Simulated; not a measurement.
**Li, Li15 defect cell: relaxing cell and atoms, single point, relaxing the atoms and nudged elastic band**

Aim: for Li, Li15 defect cell, 5 runs in a chain (relaxing cell and atoms, single point, relaxing the atoms and nudged elastic band).

Method: DFT PBE, scalar-relativistic, plane waves, PAW.

### 1 Starting point

The structure is cubic, space group Im-3m (No. 229). The conventional cell has a = 3.470 Å, b = 3.470 Å, c = 3.470 Å, α = 90.00°, β = 90.00°, γ = 90.00°. Around Li (site symmetry m-3m) lie 8 Li at 3.01 Å.

Structure file:

```cif
data_structure
_symmetry_space_group_name_H-M 'P 1'
_symmetry_Int_Tables_number 1
_cell_length_a 3.4700
_cell_length_b 3.4700
_cell_length_c 3.4700
_cell_angle_alpha 90.000
_cell_angle_beta 90.000
_cell_angle_gamma 90.000
_cell_volume 41.78
loop_
_atom_site_label
_atom_site_type_symbol
_atom_site_fract_x
_atom_site_fract_y
_atom_site_fract_z
_atom_site_occupancy
Li1 Li 0.00000 0.00000 0.00000 1
Li2 Li 0.50000 0.50000 0.50000 1
```

### 2 Relaxing cell and atoms: Li, no spin

Input file input.yaml:

```yaml
crystal:
  lattice:
    - [3.47, 0.0, 0.0]
    - [0.0, 3.47, 0.0]
    - [0.0, 0.0, 3.47]
  atoms:
    - { symbol: Li, position: [0.0, 0.0, 0.0] }
    - { symbol: Li, position: [0.5, 0.5, 0.5] }
scf:
  occupations: { method: methfessel_paxton, width: 0.1 }
output:
  forces: true
  stress: true
  eigenvalues: true
  write_density: true
  write_potential: true
  elf: true
  volumetric_format: npy
hamiltonian:
  xc: pbe
kpoints:
  mp_grid: { grid: [20, 20, 20] }
relax:
  f_tol: 0.005
  cell: { stress_tol: 0.02 }
```

The run is started by

```console
$ dft run input.yaml --threads 4 --pin off --max-ram 14336MiB --backend cpu --events-out ev --progress --plain --runs-dir out
```

Log, cut to the lines that bear on the results:

```text
Warning: RAYON_NUM_THREADS=4 ignored (pool sized by the plan → 4); use --threads N
[...]
Pseudopotentials: kind: paw
Pseudopotential: Li, paw, valence charge 3, recommended cutoff 420 eV (normal), Li.paw
Functional definition: PBE
[...]
Crystal: 2 atoms, lattice volume = 41.782 Å³
Basis set: ecut = 420 eV, 799 PW (Γ), exchange–correlation on 48×48×48 points (8 copies of the dense FFT grid, shifted against one another)
Bands: 7, of which v1, the nominal top of the filled ones, is band 3 counted from 1 (2 counted from 0)
Symmetry: 96 space group operations
Space group: Im-3m (ITA 229), of the structure as read, at distance tolerance 3.5e-5 Å
k-points: 286 of 8000
[...]
SCF iter   1: F=—  HF=-409.370837 eV  |F-HF|=—  |Δ(HF+E_count)|=         —  Δρ=1.50e-4  dr2=7.64e-6  ethr=1.77e-3  ⟨swp⟩=4.0  Hψ=13835  notcnv=0
[...]
relax step   1: F+E_penalty+E_count = -409.37077181 eV  Δ(F+E_penalty+E_count) = +0.000e0 eV  max|allowed force component| = 1.584e-29 eV/Å  Δτ_max = 0.0000 Å  P = -0.409 GPa  Ω = 41.782 Å³  (3 SCF iters, dr2 threshold 1.00e-7 eV, accepted)
[...]
relax step   3: F+E_penalty+E_count = -409.37244993 eV  Δ(F+E_penalty+E_count) = -4.026e-4 eV  max|allowed force component| = 7.575e-32 eV/Å  Δτ_max = 0.0000 Å  P = +0.008 GPa  Ω = 40.481 Å³  energy of the carried Pulay correction = +8.738e-6 eV  (3 SCF iters, dr2 threshold 1.05e-7 eV, accepted)
[...]
relax step   4: F+E_penalty+E_count = -409.37243928 eV  Δ(F+E_penalty+E_count) = +1.065e-5 eV  max|allowed force component| = 3.508e-31 eV/Å  Δτ_max = 0.0000 Å  P = +0.008 GPa  Ω = 40.481 Å³  stress off target by 8.23e-3 GPa  SCF on the basis re-selected at this cell (its energy is not [...]
SCF converged after 4 iterations
Stability not checked: this state was not tested for a lower state beside it, because cold or Methfessel-Paxton smearing, or corrected tetrahedra, fill the levels in a way that the test cannot read (fill_not_monotonic; see scf.lower_state_search)
Free energy (F): -409.372439 eV
[...]
E sigma→0 (E₀):  -409.372320 eV
Entropy (-TS):   -0.000478 eV (-0.239 meV/atom)
Fermi energy:    1.046660 eV
[...]
--- Forces (eV/Å), atoms counted from 1 ---
  atom   1  Li     0.00000000     0.00000000     0.00000000
  atom   2  Li     0.00000000    -0.00000000     0.00000000
[...]
--- Stress (GPa, compression-positive) ---
        0.008230       0.000000       0.000000
        0.000000       0.008230      -0.000000
        0.000000      -0.000000       0.008230
  P = ⅓ Tr σ = 0.0082 GPa (0.082 kbar)
--- Band table (eV; the first three rows and the last of 286) ---
  k-point 0: bands = ["-45.4844", "-45.4516", "-2.5480", "6.5553", "6.5553", "6.5553", "8.8088"]
[...]
--- Relaxed structure (3 steps of the walk, 3 accepted, 1 SCFs on fresh bases) ---
  F+E_penalty+E_count = -409.37243928 eV   max|allowed force component| = 3.508e-31 eV/Å   (the final SCF, on the basis selected at the relaxed cell)
  cell:  # Å, volume = 40.4810 Å³
    - [3.4336062742822873, -1.0592614694129797e-33, 3.851859888774472e-34]
    - [-1.5728427879162425e-33, 3.4336062742822873, 1.6049416203226965e-35]
    - [3.851859888774472e-34, 0.0, 3.4336062742822873]
  atoms:
    - { symbol: Li, position: [0.0, 0.0, 0.0] }
    - { symbol: Li, position: [0.5, 0.5, 0.5] }
```

Run time: 4.1 s. Hardware: 4 threads of Arm Neoverse V2, shared host; peak memory 0.4 GiB.

Step by step:

| step | E - E(step 1) (eV/cell) | largest force component (eV/Å) | pressure (GPa) | volume (Å³) |
| --- | --- | --- | --- | --- |
| 1 | 0.0000 | 0.0000 | -0.41 | 41.78 |
| 2 | -0.0013 | 0.0000 | -0.20 | 41.12 |
| 3 | -0.0017 | 0.0000 | 0.01 | 40.48 |
| 4 | -0.0017 | 0.0000 | 0.01 | 40.48 |

Step 1 is the start. Step 4 repeats the geometry before it on a plane-wave basis chosen anew for that cell, so its energy need not be comparable with the rows above.

|  | before | after | change |
| --- | --- | --- | --- |
| a (Å) | 3.470 | 3.434 | -1.0 % |
| b (Å) | 3.470 | 3.434 | -1.0 % |
| c (Å) | 3.470 | 3.434 | -1.0 % |
| volume (Å³/atom) | 20.89 | 20.24 | -3.1 % |
| shortest distance (Å) | 3.005 | 2.974 | -1.0 % |
| space group (0.01 Å) | Im-3m | Im-3m | same |

The run keeps the 96 symmetry operations of the start, so it could not have lowered the symmetry.

Density in a lattice plane of the grid's cell (edges 3.43 and 3.43 Å, at 0.000 of the third edge), which holds Li.

Ten even steps from '0' (0.05 e/Å³) to '9' (9.47 e/Å³):
```
763100000000000000000136
331000000000000000000013
100000000000000000000000
000000000000000000000000
000000000000000000000000
000000000000000000000000
000000000000000000000000
000000000000000000000000
000000000000000000000000
000000000000000000000000
000000000000000000000000
000000000000000000000000
000000000000000000000000
000000000000000000000000
000000000000000000000000
000000000000000000000000
100000000000000000000000
331000000000000000000013
763100000000000000000136
985200000000000000000258
```
Columns run along the first of these edges and rows up along the second, over one cell in 24 and 20 even steps from the bottom left corner. Atoms in the plane (fractional): Li at (0.00, 0.00).

ELF in the same plane.

Ten even steps from ' ' (0.03) to '@' (1.00):
```
@@@@@@##..      ::==++******++==::      ..##@@@@
@@@@**--      ..--==++******++==--..      --**@@
====::        ::==++++******++++==::        ::==
            ..--==++**********++==--..          
          ..--==++**************++==--..        
........::--==++******************++==--::......
------====++++**********************++++====----
++++++++++******************************++++++++
************************************************
************************************************
************************************************
++++++++++******************************++++++++
------====++++**********************++++====----
........::--==++******************++==--::......
          ..--==++**************++==--..        
            ..--==++**********++==--..          
====::        ::==++++******++++==::        ::==
@@@@**--      ..--==++******++==--..      --**@@
@@@@@@##..      ::==++******++==::      ..##@@@@
@@@@@@##::      ::==++******++==::      ::##@@@@
```
Columns run along the first of these edges and rows up along the second, over one cell in 24 and 20 even steps from the bottom left corner. Atoms in the plane (fractional): Li at (0.00, 0.00).

Both are smooth fields of the valence electrons: close to the nuclei they are not physical.

The highest ELF values outside the cores: 0.66 between the atoms, 1.9 Å from Li.

### 3 Single point

It takes the final geometry of step 2: a supercell is built.

Input file input.yaml:

```yaml
crystal:
  lattice:
    - [6.8672125486, 0.0, 0.0]
    - [0.0, 6.8672125486, 0.0]
    - [0.0, 0.0, 6.8672125486]
  atoms:
    - { symbol: Li, position: [0.0, 0.0, 0.0] }
    - { symbol: Li, position: [0.0, 0.0, 0.5] }
    - { symbol: Li, position: [0.0, 0.5, 0.0] }
    - { symbol: Li, position: [0.0, 0.5, 0.5] }
    - { symbol: Li, position: [0.5, 0.0, 0.0] }
    - { symbol: Li, position: [0.5, 0.0, 0.5] }
    - { symbol: Li, position: [0.5, 0.5, 0.0] }
    - { symbol: Li, position: [0.5, 0.5, 0.5] }
    - { symbol: Li, position: [0.25, 0.25, 0.25] }
    - { symbol: Li, position: [0.25, 0.25, 0.75] }
    - { symbol: Li, position: [0.25, 0.75, 0.25] }
    - { symbol: Li, position: [0.25, 0.75, 0.75] }
    - { symbol: Li, position: [0.75, 0.25, 0.25] }
    - { symbol: Li, position: [0.75, 0.25, 0.75] }
    - { symbol: Li, position: [0.75, 0.75, 0.25] }
    - { symbol: Li, position: [0.75, 0.75, 0.75] }
scf:
  occupations: { method: methfessel_paxton, width: 0.1 }
output:
  forces: true
  stress: true
  eigenvalues: true
hamiltonian:
  xc: pbe
kpoints:
  mp_grid: { grid: [2, 2, 2] }
```

The run is started by

```console
$ dft run input.yaml --threads 4 --pin off --max-ram 14336MiB --backend cpu --events-out ev --progress --plain --runs-dir out
```

Log, cut to the lines that bear on the results:

```text
[...]
SCF converged after 4 iterations
Stability not checked: this state was not tested for a lower state beside it, because cold or Methfessel-Paxton smearing, or corrected tetrahedra, fill the levels in a way that the test cannot read (fill_not_monotonic; see scf.lower_state_search)
Free energy (F): -3274.462048 eV
[...]
E sigma→0 (E₀):  -3274.444814 eV
Entropy (-TS):   -0.068937 eV (-4.309 meV/atom)
Fermi energy:    0.969564 eV
[...]
--- Forces (eV/Å), atoms counted from 1 ---
  atom   1  Li    -0.00000000    -0.00000000     0.00000000
  atom   2  Li    -0.00000000    -0.00000000    -0.00000000
  atom   3  Li    -0.00000000    -0.00000000     0.00000000
  atom   4  Li    -0.00000000    -0.00000000     0.00000000
  atom   5  Li     0.00000000     0.00000000    -0.00000000
  atom   6  Li     0.00000000     0.00000000    -0.00000000
  atom   7  Li     0.00000000     0.00000000    -0.00000000
  atom   8  Li     0.00000000     0.00000000    -0.00000000
[...]
--- Stress (GPa, compression-positive) ---
        0.186195       0.000000       0.000000
       -0.000000       0.186195      -0.000000
       -0.000000       0.000000       0.186195
  P = ⅓ Tr σ = 0.1862 GPa (1.862 kbar)
--- Band table (eV) ---
[...]
```

Run time: 1.2 s. Hardware: 4 threads of Arm Neoverse V2, shared host; peak memory 0.53 GiB.

### 4 Relaxing the atoms: Li15 defect cell

It takes the final geometry of step 3: 1 atom is removed.

input.yaml, as its differences from that of step 3:

```diff
@@ -6,3 +6,2 @@
   atoms:
-    - { symbol: Li, position: [0.0, 0.0, 0.0] }
     - { symbol: Li, position: [0.0, 0.0, 0.5] }
@@ -26,3 +25,3 @@
   forces: true
-  stress: true
+  stress: false
   eigenvalues: true
@@ -32 +31,4 @@
   mp_grid: { grid: [2, 2, 2] }
+relax:
+  f_tol: 0.01
+  adjacent_minimum: "off"
```

The run is started by

```console
$ dft run input.yaml --threads 4 --pin off --max-ram 14336MiB --backend cpu --events-out ev --progress --plain --runs-dir out
```

Log, cut to the lines that bear on the results:

```text
Warning: RAYON_NUM_THREADS=4 ignored (pool sized by the plan → 4); use --threads N
[...]
[... 3 set-up lines as earlier in the session ...]
[...]
Crystal: 15 atoms, lattice volume = 323.848 Å³
Basis set: ecut = 420 eV, 6355 PW (Γ), exchange–correlation on 96×96×96 points (8 copies of the dense FFT grid, shifted against one another)
Bands: 38, of which v1, the nominal top of the filled ones, is band 23 counted from 1 (22 counted from 0)
Symmetry: 48 space group operations
Space group: Pm-3m (ITA 221), of the structure as read, at distance tolerance 6.9e-5 Å
k-points: 4 of 8
[...]
SCF iter   1: F=—  HF=-3069.165904 eV  |F-HF|=—  |Δ(HF+E_count)|=         —  Δρ=6.90e-4  dr2=6.98e-3  ethr=1.77e-3  ⟨swp⟩=11.0  Hψ=917  notcnv=0  defer=6
[...]
    - { symbol: Li, position: [-3.368127341722203e-20, 0.5, 0.5] }
    - { symbol: Li, position: [0.5, -1.6840636708610914e-20, 3.368127341722196e-20] }
    - { symbol: Li, position: [0.5, -1.6840636708610972e-20, 0.5] }
    - { symbol: Li, position: [0.5, 0.5, 3.368127341722196e-20] }
    - { symbol: Li, position: [0.5, 0.5, 0.5] }
    - { symbol: Li, position: [0.24013451580414036, 0.24013451580414036, 0.24013451580414036] }
    - { symbol: Li, position: [0.24013451580414036, 0.24013451580414036, 0.7598654841958595] }
    - { symbol: Li, position: [0.24013451580414036, 0.7598654841958595, 0.24013451580414036] }
    - { symbol: Li, position: [0.24013451580414036, 0.7598654841958595, 0.7598654841958595] }
    - { symbol: Li, position: [0.7598654841958595, 0.24013451580414036, 0.24013451580414036] }
    - { symbol: Li, position: [0.7598654841958595, 0.24013451580414036, 0.7598654841958595] }
    - { symbol: Li, position: [0.7598654841958595, 0.7598654841958595, 0.24013451580414036] }
    - { symbol: Li, position: [0.7598654841958595, 0.7598654841958595, 0.7598654841958595] }
```

It took 2.5 s on 4 threads of Arm Neoverse V2, shared host; peak memory 0.54 GiB.

The steps of the relaxation:

```
step  energy from step 1 (eV/cell)  largest force component (eV/Å)
   1                        0.0000                          0.0428
   2                       -0.0304                          0.0220
   3                       -0.0379                          0.0066
   4                       -0.0386                          0.0003
```

Step 1 is the start.

### 5 Relaxing the atoms

It takes the final geometry of step 3: 1 atom is removed; 1 atom is set at new places.

input.yaml, as its differences from that of step 4:

```diff
@@ -13,3 +13,3 @@
     - { symbol: Li, position: [0.5, 0.5, 0.5] }
-    - { symbol: Li, position: [0.25, 0.25, 0.25] }
+    - { symbol: Li, position: [0.0, 0.0, 0.0] }
     - { symbol: Li, position: [0.25, 0.25, 0.75] }
```

The run is started by

```console
$ dft run input.yaml --threads 4 --pin off --max-ram 14336MiB --backend cpu --events-out ev --progress --plain --runs-dir out
```

Log, cut to the lines that bear on the results:

```text
Warning: RAYON_NUM_THREADS=4 ignored (pool sized by the plan → 4); use --threads N
[...]
[... 3 set-up lines as earlier in the session ...]
[...]
Crystal: 15 atoms, lattice volume = 323.848 Å³
Basis set: ecut = 420 eV, 6355 PW (Γ), exchange–correlation on 96×96×96 points (8 copies of the dense FFT grid, shifted against one another)
Bands: 38, of which v1, the nominal top of the filled ones, is band 23 counted from 1 (22 counted from 0)
[... 2 set-up lines as earlier in the session ...]
k-points: 4 of 8
[...]
SCF iter   1: F=—  HF=-3069.169384 eV  |F-HF|=—  |Δ(HF+E_count)|=         —  Δρ=7.46e-4  dr2=8.96e-3  ethr=1.77e-3  ⟨swp⟩=11.0  Hψ=904  notcnv=0  defer=4
[...]
    - { symbol: Li, position: [0.009865430304751163, 0.009865430304751165, 0.49013456969524893] }
    - { symbol: Li, position: [0.009865430304751163, 0.49013456969524893, 0.009865430304751163] }
    - { symbol: Li, position: [0.009865430304751165, 0.49013456969524893, 0.49013456969524893] }
    - { symbol: Li, position: [0.49013456969524893, 0.009865430304751165, 0.009865430304751165] }
    - { symbol: Li, position: [0.49013456969524893, 0.009865430304751165, 0.49013456969524893] }
    - { symbol: Li, position: [0.49013456969524893, 0.49013456969524893, 0.009865430304751163] }
    - { symbol: Li, position: [0.49013456969524893, 0.49013456969524893, 0.49013456969524893] }
    - { symbol: Li, position: [0.009865430304751163, 0.009865430304751165, 0.009865430304751167] }
    - { symbol: Li, position: [0.25, 0.25, 0.75] }
    - { symbol: Li, position: [0.25, 0.75, 0.25] }
    - { symbol: Li, position: [0.25, 0.75, 0.75] }
    - { symbol: Li, position: [0.75, 0.25, 0.25] }
    - { symbol: Li, position: [0.75, 0.25, 0.75] }
    - { symbol: Li, position: [0.75, 0.75, 0.25] }
    - { symbol: Li, position: [0.75, 0.75, 0.75] }
```

It took 2.5 s on 4 threads of Arm Neoverse V2, shared host; peak memory 0.54 GiB.

Step by step:

```
step  E - E(step 1) (eV/cell)  largest force component (eV/Å)
   1                   0.0000                          0.0429
   2                  -0.0305                          0.0219
   3                  -0.0379                          0.0064
   4                  -0.0386                          0.0003
```

Step 1 is the start.

### 6 Nudged elastic band

It takes the final geometry of step 4.

Input file input.yaml:

```yaml
crystal:
  lattice:
    - [6.8672125486, 0.0, 0.0]
    - [0.0, 6.8672125486, 0.0]
    - [0.0, 0.0, 6.8672125486]
  atoms:
    - { symbol: Li, position: [0.0, 0.0, 0.5] }
    - { symbol: Li, position: [0.0, 0.5, 0.0] }
    - { symbol: Li, position: [0.0, 0.5, 0.5] }
    - { symbol: Li, position: [0.5, 0.0, 0.0] }
    - { symbol: Li, position: [0.5, 0.0, 0.5] }
    - { symbol: Li, position: [0.5, 0.5, 0.0] }
    - { symbol: Li, position: [0.5, 0.5, 0.5] }
    - { symbol: Li, position: [0.2401345158, 0.2401345158, 0.2401345158] }
    - { symbol: Li, position: [0.2401345158, 0.2401345158, 0.7598654842] }
    - { symbol: Li, position: [0.2401345158, 0.7598654842, 0.2401345158] }
    - { symbol: Li, position: [0.2401345158, 0.7598654842, 0.7598654842] }
    - { symbol: Li, position: [0.7598654842, 0.2401345158, 0.2401345158] }
    - { symbol: Li, position: [0.7598654842, 0.2401345158, 0.7598654842] }
    - { symbol: Li, position: [0.7598654842, 0.7598654842, 0.2401345158] }
    - { symbol: Li, position: [0.7598654842, 0.7598654842, 0.7598654842] }
scf:
  occupations: { method: methfessel_paxton, width: 0.1 }
output:
  forces: true
  stress: false
  eigenvalues: true
hamiltonian:
  xc: pbe
kpoints:
  mp_grid: { grid: [2, 2, 2] }
neb:
  images: 5
  f_tol: 0.02
  final_atoms:
    - { symbol: Li, position: [0.0098654303, 0.0098654303, 0.4901345697] }
    - { symbol: Li, position: [0.0098654303, 0.4901345697, 0.0098654303] }
    - { symbol: Li, position: [0.0098654303, 0.4901345697, 0.4901345697] }
    - { symbol: Li, position: [0.4901345697, 0.0098654303, 0.0098654303] }
    - { symbol: Li, position: [0.4901345697, 0.0098654303, 0.4901345697] }
    - { symbol: Li, position: [0.4901345697, 0.4901345697, 0.0098654303] }
    - { symbol: Li, position: [0.4901345697, 0.4901345697, 0.4901345697] }
    - { symbol: Li, position: [0.0098654303, 0.0098654303, 0.0098654303] }
    - { symbol: Li, position: [0.25, 0.25, 0.75] }
    - { symbol: Li, position: [0.25, 0.75, 0.25] }
    - { symbol: Li, position: [0.25, 0.75, 0.75] }
    - { symbol: Li, position: [0.75, 0.25, 0.25] }
    - { symbol: Li, position: [0.75, 0.25, 0.75] }
    - { symbol: Li, position: [0.75, 0.75, 0.25] }
    - { symbol: Li, position: [0.75, 0.75, 0.75] }
```

The run is started by

```console
$ dft run input.yaml --threads 4 --pin off --max-ram 14336MiB --backend cpu --events-out ev --progress --plain --runs-dir out
```

Log, cut to the lines that bear on the results:

```text
Warning: neb: disabling space-group detection — the band's intermediate images generally break the endpoint symmetry, so no spatial operation reduces the k-mesh or symmetrises the density, except that a semilocal band can use its path's symmetry ahead of convergence; time reversal is [...]
Warning: RAYON_NUM_THREADS=4 ignored (pool sized by the plan → 4); use --threads N
[...]
[... 3 set-up lines as earlier in the session ...]
[...]
parallel-image band execution: 4 concurrent image workers
NEB image 0
Crystal: 15 atoms, lattice volume = 323.848 Å³
Basis set: ecut = 420 eV, 6355 PW (Γ), exchange–correlation on 96×96×96 points (8 copies of the dense FFT grid, shifted against one another)
Bands: 38, of which v1, the nominal top of the filled ones, is band 23 counted from 1 (22 counted from 0)
Symmetry: 1 space group operations
k-points: 8
[...]
SCF iter   1: F=—  HF=-3069.210490 eV  |F-HF|=—  |Δ(HF+E_count)|=         —  Δρ=1.11e-3  dr2=2.22e-2  ethr=1.77e-3  ⟨swp⟩=9.9  Hψ=1681  notcnv=0  defer=15
[...]
NEB image 6
[...]
NEB end point (image 0): max|allowed force component| = 2.866e-4 eV/Å (the criterion of neb.relax_end_points is 1.000e-2)
NEB end point (image 6): max|allowed force component| = 2.879e-4 eV/Å (the criterion of neb.relax_end_points is 1.000e-2)
NEB image 1
[...]
NEB image 2
[...]
SCF iter   5: F=—  HF=-3069.059261 eV  |F-HF|=—  |Δ(HF+E_count)|=   4.10e-5  S|Δr|=    0.00e0  Δρ=4.37e-5  dr2=3.56e-5  ethr=1.07e-6  ⟨swp⟩=1.2  Hψ=246  notcnv=0  defer=14
```

[end of part 1 of 2]
